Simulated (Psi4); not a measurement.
# BP86/def2-TZVPD (core potential, sweep point 4) run of CH5Sb (SbH2Me)

What is the vertical electron affinity of CH5Sb (SbH2Me) at BP86/def2-TZVPD (core potential, sweep point 4)? 

The calculation is run with Psi4 1.11.

### 1 The structure to begin with

The species is CH5Sb (7 atoms), typed as a singlet with charge 0. SMILES: `[H][Sb]([H])[CH3]`. Geometry: a GFN2-xTB relaxation, a rough one for these elements and not checked as a minimum.

Bond lengths: Sb1–C4 2.158 Å, Sb1–H2 1.697 Å, Sb1–H3 1.697 Å, C4–H5 1.084 Å, C4–H6 1.084 Å, C4–H7 1.084 Å. Angles: Sb1–C4–H5 109.6°, Sb1–C4–H6 110.3°, Sb1–C4–H7 109.6°, H2–Sb1–C4 92.2°, H3–Sb1–C4 92.2°, H5–C4–H6 109.3°, H5–C4–H7 108.7°, H6–C4–H7 109.3°, H2–Sb1–H3 88.5°.

### 2 The energy at BP86/def2-TZVPD (core potential, sweep point 4)

Contents of calc.py:

```python
import psi4

psi4.set_memory(1600000000)
psi4.set_num_threads(1)
psi4.core.set_output_file('output.dat', False)

m = psi4.geometry("""
Sb     0.91024328     1.61675519     1.92442150
H      3.52802419     1.62433299     0.07167731
H     -0.34451597     3.87059374     0.01848152
C     -0.80250999    -1.38983687    -0.23517642
H      0.12071570    -3.16410073     0.20718957
H     -0.62602847    -1.01586007    -2.24057268
H     -2.78592874    -1.54188424     0.25397919
units bohr
symmetry c1
""")

psi4.set_options({
    'basis': 'def2-TZVPD',
    'puream': True,
    'scf_type': 'pk',
    'dft_radial_points': 99,
    'dft_spherical_points': 590,
})

e, wfn = psi4.energy('BP86', return_wfn=True)
print(f'BP86 energy: {e:.10f} Eh')
for k, v in sorted(psi4.core.scalar_variables().items()):
    print(f'{k:45s} {v:18.10f}')
```

Command:

```sh
$ python calc.py
```

output.dat:

```text
=> Loading Basis Set <=

    Name: DEF2-TZVPD
    Role: ORBITAL
    Keyword: BASIS

    !!!  WARNING: ECP capability is in beta. Please check occupations closely.  !!!

         ---------------------------------------------------------
                                   SCF
                              RKS Reference
                        1 Threads,   1525 MiB Core
         ---------------------------------------------------------

  ==> Geometry <==

    Molecular point group: c1
    Full point group: C1

    Geometry (in Bohr), charge = 0, multiplicity = 1:

[... 142 lines left out ...]
                        Total Energy        Delta E     RMS |[F,P]|
[... 2 lines left out ...]
   @RKS iter   1:  -280.76634388007051   -8.71882e-01   8.85657e-03 DIIS/ADIIS
[... 1 line left out ...]
   @RKS iter   3:  -281.44361490674981   -1.63063e+00   2.16206e-03 DIIS/ADIIS
[... 1 line left out ...]
   @RKS iter   5:  -281.49173919107426   -1.77434e-02   2.07720e-04 DIIS/ADIIS
[... 1 line left out ...]
   @RKS iter   7:  -281.49214760196486   -9.29047e-05   1.89619e-05 DIIS
[... 1 line left out ...]
   @RKS iter   9:  -281.49215042384213   -1.62002e-07   1.02638e-06 DIIS
[... 1 line left out ...]
  Energy and wave function converged.
[... 26 lines left out ...]

    Final Occupation by Irrep:
              A
    DOCC [    17 ]
    NA   [    17 ]
    NB   [    17 ]

  @RKS Final Energy:  -281.49215043911374

   => Energetics <=

    Nuclear Repulsion Energy =             74.7519635205972008
    One-Electron Energy =                -622.9687035289989581
    Two-Electron Energy =                 293.5038471788684546
    DFT Exchange-Correlation Energy =     -26.7792576095804549
    Empirical Dispersion Energy =           0.0000000000000000
    VV10 Nonlocal Energy =                  0.0000000000000000
    Total Energy =                       -281.4921504391137432

Computation Completed

Properties will be evaluated at   0.000000,   0.000000,   0.000000 [a0]

Properties computed using the SCF density matrix

 Multipole Moments:

 ------------------------------------------------------------------------------------
     Multipole            Electronic (a.u.)      Nuclear  (a.u.)        Total (a.u.)
 ------------------------------------------------------------------------------------

 L = 1.  Multiply by 2.5417464519 to convert [e a0] to [Debye]
 Dipole X            :          8.5699972           -8.7122646           -0.1422674
 Dipole Y            :         15.1475357          -15.3930765           -0.2455408
 Dipole Z            :         15.0523543          -15.0715766           -0.0192223
 Magnitude           :                                                    0.2844289

 ------------------------------------------------------------------------------------

	total time  =         24 seconds =       0.40 minutes
```

On the terminal:

```text
BP86 energy: -281.4921504391 Eh
CURRENT ENERGY                                   -281.4921504391
CURRENT REFERENCE ENERGY                         -281.4921504391
DD SOLVATION ENERGY                                 0.0000000000
DFT FUNCTIONAL TOTAL ENERGY                      -281.4921504391
DFT TOTAL ENERGY                                 -281.4921504391
DFT VV10 ENERGY                                     0.0000000000
DFT XC ENERGY                                     -26.7792576096
GRID ELECTRONS ALPHA                               16.9999992861
GRID ELECTRONS BETA                                16.9999992861
GRID ELECTRONS TOTAL                               33.9999985721
NUCLEAR REPULSION ENERGY                           74.7519635206
ONE-ELECTRON ENERGY                              -622.9687035290
PCM POLARIZATION ENERGY                             0.0000000000
PE ENERGY                                           0.0000000000
SCF ITERATION ENERGY                             -281.4921504391
SCF ITERATIONS                                     10.0000000000
SCF TOTAL ENERGY                                 -281.4921504391
TWO-ELECTRON ENERGY                               293.5038471789
XC GRID RADIAL POINTS                              99.0000000000
XC GRID SPHERICAL POINTS                          590.0000000000
XC GRID TOTAL POINTS                           390552.0000000000
```

Run time: 25 s. Hardware: 1 thread of Intel Xeon Platinum 8488C (Sapphire Rapids), shared host; peak memory 1 GiB.

### 3 The doublet anion

Contents of ch5sb.py:

```python
import psi4

psi4.set_memory(1600000000)
psi4.set_num_threads(1)
psi4.set_output_file('psi4.out', False)

m = psi4.geometry("""
-1 2
Sb     0.91024328     1.61675519     1.92442150
H      3.52802419     1.62433299     0.07167731
H     -0.34451597     3.87059374     0.01848152
C     -0.80250999    -1.38983687    -0.23517642
H      0.12071570    -3.16410073     0.20718957
H     -0.62602847    -1.01586007    -2.24057268
H     -2.78592874    -1.54188424     0.25397919
units bohr
symmetry c1
""")

psi4.set_options({
    'reference': 'uks',
    'puream': True,
    'scf_type': 'pk',
    'dft_radial_points': 99,
    'dft_spherical_points': 590,
    'maxiter': 150,
})

result = psi4.energy('bp86/def2-TZVPD')
print(f'total energy {result:.8f} hartree = {result * 27.211386:.5f} eV')
```

Command:

```sh
$ python ch5sb.py
```

psi4.out, shortened:

```text
[...]
    !!!  WARNING: ECP capability is in beta. Please check occupations closely.  !!!
[...]
   @UKS iter   1:  -280.28826856379163   -3.93807e-01   1.05646e-02 DIIS/ADIIS
[...]
   @UKS iter  11:  -281.46547046931664   -2.00376e-07   9.69310e-07 DIIS
[...]
   @S^2 Observed:                7.510167538E-01
[...]
  @UKS Final Energy:  -281.46547046931664
   => Energetics <=
    Nuclear Repulsion Energy =             74.7519635205972008
    One-Electron Energy =                -628.8593700876972434
    Two-Electron Energy =                 299.5603087845878463
    DFT Exchange-Correlation Energy =     -26.9183726868044211
    Empirical Dispersion Energy =           0.0000000000000000
    VV10 Nonlocal Energy =                  0.0000000000000000
    Total Energy =                       -281.4654704693166423
[...]
 Multipole Moments:
 ------------------------------------------------------------------------------------
     Multipole            Electronic (a.u.)      Nuclear  (a.u.)        Total (a.u.)
 ------------------------------------------------------------------------------------
 L = 1.  Multiply by 2.5417464519 to convert [e a0] to [Debye]
 Dipole X            :          9.3818906           -8.7122646            0.6696261
 Dipole Y            :         16.5774540          -15.3930765            1.1843775
 Dipole Z            :         16.0968780          -15.0715766            1.0253014
 Magnitude           :                                                    1.7036408
[...]
```

Standard output:

```text
total energy -281.46547047 hartree = -7659.06556 eV
```

It took 39 s on 1 thread of Intel Xeon Platinum 8488C (Sapphire Rapids), shared host; peak memory 1 GiB.

### 4 Results

At BP86/def2-TZVPD (core potential, sweep point 4):

```
                                         quantity          value
                      singlet CH5Sb: total energy  -281.49215 Eh
                     singlet CH5Sb: dipole moment         0.72 D
                       singlet CH5Sb: HOMO energy       -6.25 eV
                       singlet CH5Sb: LUMO energy       -1.12 eV
                     singlet CH5Sb: HOMO–LUMO gap        5.12 eV
                      doublet anion: total energy  -281.46547 Eh
doublet anion: HOMO energy (highest over α and β)        2.47 eV
 doublet anion: LUMO energy (lowest over α and β)        2.94 eV
                              doublet anion: ⟨S²⟩          0.751
vertical electron affinity (to the doublet anion)      -0.726 eV
```

What this shows: The anion lies 0.73 eV (16.7 kcal/mol) above the neutral: the electron isn't bound at this level, and such a value depends on the basis. The HOMO of this anion lies above zero, so its frontier levels hang on the basis. The HOMO (doublet anion) lies at positive energy, 2.47 eV, as semi-local functionals often give for anions: either the electron is unbound or self-interaction and a compact basis push the level up; values depend on the basis.
